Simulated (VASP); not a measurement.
# SrTiO3 in VASP: one cell, several levels of theory

Aim: gap, levels, forces and stress of SrTiO3 (cubic perovskite), under +3.0 % biaxial strain in x and y, free along z at fixed geometry. Runs: PBE, r2SCAN. The results are then set beside those of the unnamed code for the same cell.

Code: VASP 6.6.1. PAW datasets, plane waves. Calculated at 0 K for a non-magnetic cell.

## Step 1: The system as given

The cell comes from an earlier relaxation with r2SCAN in another program, then strained, with the atoms relaxed again.

The symmetry is P4/mmm (No. 123, tetragonal); a = 4.024 Å, c = 3.842 Å in the conventional setting, 12.44 Å³ an atom. Sr has 12 O at 2.78–2.85 Å; Ti has 6 O at 1.92–2.01 Å; O has 2 Ti at 1.92 Å and 4 Sr at 2.85 Å; O has 2 Ti at 2.01 Å and 4 Sr at 2.78 Å.

Structure file:

```cif
data_structure
_symmetry_space_group_name_H-M 'P4/mmm'
_symmetry_Int_Tables_number 123
_cell_length_a 4.0241
_cell_length_b 4.0241
_cell_length_c 3.8422
_cell_angle_alpha 90.000
_cell_angle_beta 90.000
_cell_angle_gamma 90.000
_cell_volume 62.22
loop_
_atom_site_label
_atom_site_type_symbol
_atom_site_symmetry_multiplicity
_atom_site_Wyckoff_symbol
_atom_site_fract_x
_atom_site_fract_y
_atom_site_fract_z
_atom_site_occupancy
Sr1 Sr 1 a 0.00000 0.00000 0.00000 1
Ti1 Ti 1 d 0.50000 0.50000 0.50000 1
O1 O 1 c 0.50000 0.50000 0.00000 1
O2 O 2 e 0.50000 0.00000 0.50000 1
```

## Step 2: PBE at this geometry

INCAR

```
ENCUT = 520.000000
SIGMA = 0.020000
EDIFF = 1.00e-07
GGA = PE
PREC = Accurate
IBRION = -1
ISIF = 2
ISMEAR = -1
NBANDS = 28
NELM = 120
NSW = 0
LASPH = .TRUE.
LCHARG = .FALSE.
LWAVE = .FALSE.
LREAL = .FALSE.
```

KPOINTS

```
KPOINTS created by Atomic Simulation Environment
0
Gamma
6 6 6
0 0 0
```

KPOINTS_OPT

```
special points
4
Reciprocal
0.0000000000 0.0000000000 0.0000000000 1
0.0000000000 0.5000000000 0.0000000000 1
0.5000000000 0.5000000000 0.0000000000 1
0.5000000000 0.5000000000 0.5000000000 1
```

POSCAR

```
Sr Ti O
 1.0000000000000000
     4.0240570466000003    0.0000000000000000    0.0000000000000000
     0.0000000000000000    4.0240570466000003    0.0000000000000000
     0.0000000000000000    0.0000000000000000    3.8422348202999999
 Sr  Ti  O
   1   1   3
Cartesian
  0.0000000000000000  0.0000000000000000  0.0000000000000000
  2.0120285233000001  2.0120285233000001  1.9211174101500004
  2.0120285233000001  2.0120285233000001  0.0000000000000000
  2.0120285233000001  0.0000000000000000  1.9211174101500004
  0.0000000000000000  2.0120285233000001  1.9211174101500004
```

Potentials: the recommended PBE PAW datasets, 40 valence electrons in the neutral cell.

Command:

```
$ mpirun -np 1 vasp_std
```

Printed to the terminal (iteration lines stand in OSZICAR):

```text
POSCAR found type information on POSCAR SrTiO
 POSCAR found :  3 types and       5 ions
 LDA part: xc-table for (Slater+PW92), standard interpolation
 POSCAR, INCAR and KPOINTS ok, starting setup
 FFT: planning ... GRIDC
 FFT: planning ... GRID_SOFT
 FFT: planning ... GRID
 WAVECAR not read
 entering main loop
 Start KPOINTS_OPT (optional k-point list driver)
k-point batch [1-4\4]
```

OSZICAR (excerpt; [...] marks lines left out):

```text
N       E                     dE             d eps       ncg     rms          rms(c)
DAV:   1     0.435918970335E+03    0.43592E+03   -0.21361E+04  2240   0.158E+03
DAV:   2    -0.245090292046E+01   -0.43837E+03   -0.41936E+03  2528   0.436E+02
DAV:   3    -0.480565057805E+02   -0.45606E+02   -0.45240E+02  3032   0.137E+02
DAV:   4    -0.504483469751E+02   -0.23918E+01   -0.23864E+01  3448   0.267E+01
DAV:   5    -0.505155160923E+02   -0.67169E-01   -0.67156E-01  3048   0.369E+00    0.253E+01
DAV:   6    -0.401873670260E+02    0.10328E+02   -0.54982E+01  3204   0.632E+01    0.138E+01
DAV:   7    -0.401556629649E+02    0.31704E-01   -0.87511E+00  3016   0.221E+01    0.102E+01
DAV:   8    -0.400657006921E+02    0.89962E-01   -0.13046E+00  2788   0.114E+01    0.338E+00
DAV:   9    -0.400563831516E+02    0.93175E-02   -0.27102E-01  2864   0.388E+00    0.133E+00
DAV:  10    -0.400405733814E+02    0.15810E-01   -0.86346E-02  2800   0.240E+00    0.556E-01
[... 9 lines left out ...]
   1 F= -.40037700E+02 E0= -.40037700E+02  d E =-.175206E-10
       N       E                     dE             ncg
DAV:   1     0.312893631279E+04   -0.39665E+04      224
DAV:   2     0.158721534522E+04   -0.15417E+04      232
DAV:   3     0.139560553861E+04   -0.19161E+03      324
DAV:   4     0.138717432789E+04   -0.84312E+01      288
DAV:   5     0.138688566105E+04   -0.28867E+00      304
DAV:   6     0.138687587382E+04   -0.97872E-02      316
DAV:   7     0.138687577465E+04   -0.99169E-04      308
DAV:   8     0.138687577213E+04   -0.25124E-05      300
DAV:   9     0.138687577212E+04   -0.18040E-07      204
```

The lines after F= are the extra pass for the points of KPOINTS_OPT, at fixed density; their E is not a total energy.

From OUTCAR:

```text
k-points           NKPTS =     40   k-points in BZ     NKDIM =     40   number of bands    NBANDS=     28

   NELECT =      40.0000    total number of electrons

   dimension x,y,z NGX =    30 NGY =   30 NGZ =   30
   dimension x,y,z NGXF=    60 NGYF=   60 NGZF=   60

  energy-cutoff  :      520.00
  volume of cell :       62.22
      direct lattice vectors                 reciprocal lattice vectors
     4.024057047  0.000000000  0.000000000     0.248505423  0.000000000  0.000000000
     0.000000000  4.024057047  0.000000000     0.000000000  0.248505423  0.000000000
     0.000000000  0.000000000  3.842234820     0.000000000  0.000000000  0.260265196

 k-points in reciprocal lattice and weights: KPOINTS created by Atomic Simulation Env
   0.00000000  0.00000000  0.00000000       0.005
   0.16666667  0.00000000  0.00000000       0.019
   0.33333333  0.00000000  0.00000000       0.019
   0.50000000  0.00000000  0.00000000       0.009
   0.16666667  0.16666667  0.00000000       0.019
   0.33333333  0.16666667  0.00000000       0.037
   0.50000000  0.16666667  0.00000000       0.019
   0.33333333  0.33333333  0.00000000       0.019
[... 32 more k-points ...]

 E-fermi :   4.2402

 k-point     1 :       0.0000    0.0000    0.0000
  band No.  band energies     occupation
      1     -52.8235      2.00000
      2     -29.1141      2.00000
      3     -29.0662      2.00000
      4     -29.0360      2.00000
      5     -29.0360      2.00000
      6     -13.5036      2.00000
      7     -12.5862      2.00000
      8     -12.4125      2.00000
      9     -11.1085      2.00000
     10     -11.1085      2.00000
     11     -11.0527      2.00000
     12       0.9445      2.00000
     13       0.9445      2.00000
     14       1.1816      2.00000
     15       2.6678      2.00000
     16       2.6678      2.00000
     17       2.8281      2.00000
     18       3.4263      2.00000
     19       3.4263      2.00000
     20       3.4601      2.00000
     21       5.5382      0.00000
     22       5.6164      0.00000
     23       5.6164      0.00000
     24       7.6445      0.00000
     25       7.9605      0.00000
     26       8.9647      0.00000
     27       9.3791      0.00000
     28       9.6923      0.00000

 k-point     2 :       0.1667    0.0000    0.0000
  band No.  band energies     occupation
      1     -52.8233      2.00000
      2     -29.1354      2.00000
      3     -29.0658      2.00000
      4     -29.0355      2.00000
      5     -29.0224      2.00000
      6     -13.5389      2.00000
      7     -12.5595      2.00000
      8     -12.4346      2.00000
      9     -11.1003      2.00000
     10     -11.0442      2.00000
     11     -10.9412      2.00000
     12       0.6719      2.00000
     13       0.9291      2.00000
     14       1.1784      2.00000
     15       2.3853      2.00000
     16       2.4630      2.00000
     17       2.5303      2.00000
     18       2.7110      2.00000
     19       3.2946      2.00000
     20       3.3217      2.00000
     21       5.6485      0.00000
     22       6.0421      0.00000
     23       6.1029      0.00000
     24       7.8407      0.00000
     25       8.4971      0.00000
     26       9.3721      0.00000
     27       9.7610      0.00000
     28      10.2873      0.00000

 k-point     3 :       0.3333    0.0000    0.0000
  band No.  band energies     occupation
      1     -52.8228      2.00000
      2     -29.1694      2.00000
      3     -29.0649      2.00000
      4     -29.0346      2.00000
      5     -29.0038      2.00000
      6     -13.6533      2.00000
      7     -12.5476      2.00000
      8     -12.3184      2.00000
      9     -11.0837      2.00000
     10     -11.0271      2.00000
     11     -10.6710      2.00000
     12       0.1006      2.00000
     13       0.9063      2.00000
     14       1.1887      2.00000
     15       1.7222      2.00000
     16       1.8969      2.00000
     17       2.0147      2.00000
     18       2.1195      2.00000
     19       3.1562      2.00000
     20       3.1597      2.00000
     21       5.7145      0.00000
     22       6.8629      0.00000
     23       6.8944      0.00000
     24       7.8756      0.00000
     25       9.4659      0.00000
     26      10.2253      0.00000
     27      10.5662      0.00000
     28      11.8367      0.00000

 k-point     4 :       0.5000    0.0000    0.0000
  band No.  band energies     occupation
      1     -52.8226      2.00000
      2     -29.1845      2.00000
      3     -29.0644      2.00000
      4     -29.0341      2.00000
      5     -28.9962      2.00000
      6     -13.7214      2.00000
      7     -12.5467      2.00000
      8     -12.2175      2.00000
      9     -11.0754      2.00000
     10     -11.0185      2.00000
     11     -10.5567      2.00000
     12      -0.2029      2.00000
     13       0.9024      2.00000
     14       1.2145      2.00000
     15       1.3605      2.00000
     16       1.6800      2.00000
     17       1.7730      2.00000
     18       1.9604      2.00000
     19       3.0912      2.00000
     20       3.1120      2.00000
     21       5.7485      0.00000
     22       7.2332      0.00000
     23       7.2500      0.00000
     24       7.8831      0.00000
     25       9.8579      0.00000
     26      10.6841      0.00000
     27      11.0042      0.00000
     28      11.7640      0.00000

 k-point     5 :       0.1667    0.1667    0.0000
  band No.  band energies     occupation
      1     -52.8231      2.00000
      2     -29.1416      2.00000
      3     -29.0653      2.00000
      4     -29.0475      2.00000
      5     -29.0119      2.00000
      6     -13.5277      2.00000
      7     -12.5248      2.00000
      8     -12.5079      2.00000
      9     -11.0353      2.00000
     10     -10.9644      2.00000
     11     -10.9192      2.00000
     12       0.4963      2.00000
     13       0.8252      2.00000
     14       1.1789      2.00000
     15       1.7545      2.00000
     16       2.3172      2.00000
     17       2.5408      2.00000
     18       2.6192      2.00000
     19       2.9986      2.00000
     20       3.1102      2.00000
     21       6.0686      0.00000
     22       6.1732      0.00000
     23       6.3030      0.00000
     24       8.3829      0.00000
     25       8.7057      0.00000
     26       9.7217      0.00000
     27      10.1667      0.00000
     28      10.6675      0.00000

[... the tables of k-points 6 to 40 left out ...]

  Total       -2.1179756     -2.1179756      1.7861578      0.0000000     -0.0000000      0.0000000
  in kB      -54.5405319    -54.5405319     45.9958082      0.0000000     -0.0000000      0.0000000
  external PRESSURE =     -21.0284185 kB  Pullay stress =       0.0000000 kB

 POSITION                                       TOTAL-FORCE (eV/Angst)
 -----------------------------------------------------------------------------------
      0.00000      0.00000      0.00000         0.000000      0.000000      0.000000
      2.01203      2.01203      1.92112         0.000000      0.000000      0.000000
      2.01203      2.01203      0.00000         0.000000      0.000000      0.000000
      2.01203      0.00000      1.92112         0.000000      0.000000      0.000000
      0.00000      2.01203      1.92112         0.000000      0.000000      0.000000
 -----------------------------------------------------------------------------------
    total drift:                                0.000000      0.000000     -0.000000

  FREE ENERGIE OF THE ION-ELECTRON SYSTEM (eV)
  ---------------------------------------------------
  free  energy   TOTEN  =       -40.0377003935 eV

  energy  without entropy=      -40.0377003935  energy(sigma->0) =      -40.03770039
```

Hardware: 1 MPI rank of Intel Xeon Platinum 8488C, shared host.

The levels at the points of KPOINTS_OPT are read from vasprun.xml.

Near the gap, in eV above the top of the last filled band v; c is the band after it:

```csv
point,v−1,v,c,c+1
Γ,-0.40,-0.37,1.71,1.79
X,-0.74,-0.72,1.92,3.40
M,-1.72,-0.20,3.42,3.42
R,0.00,0.00,4.02,4.29
```

The pressure is -2.10 GPa; the forces vanish within 0.01 eV/Å.

(Continued in part 2 of 2.)

Wall times with 5 atoms in the input: PBE single point, 76 s; r2SCAN single point, 3.4 min. They ran on one MPI rank of Intel Xeon Platinum 8488C. This isn't a like-for-like benchmark. The machines were shared with other jobs, which can slow a run.
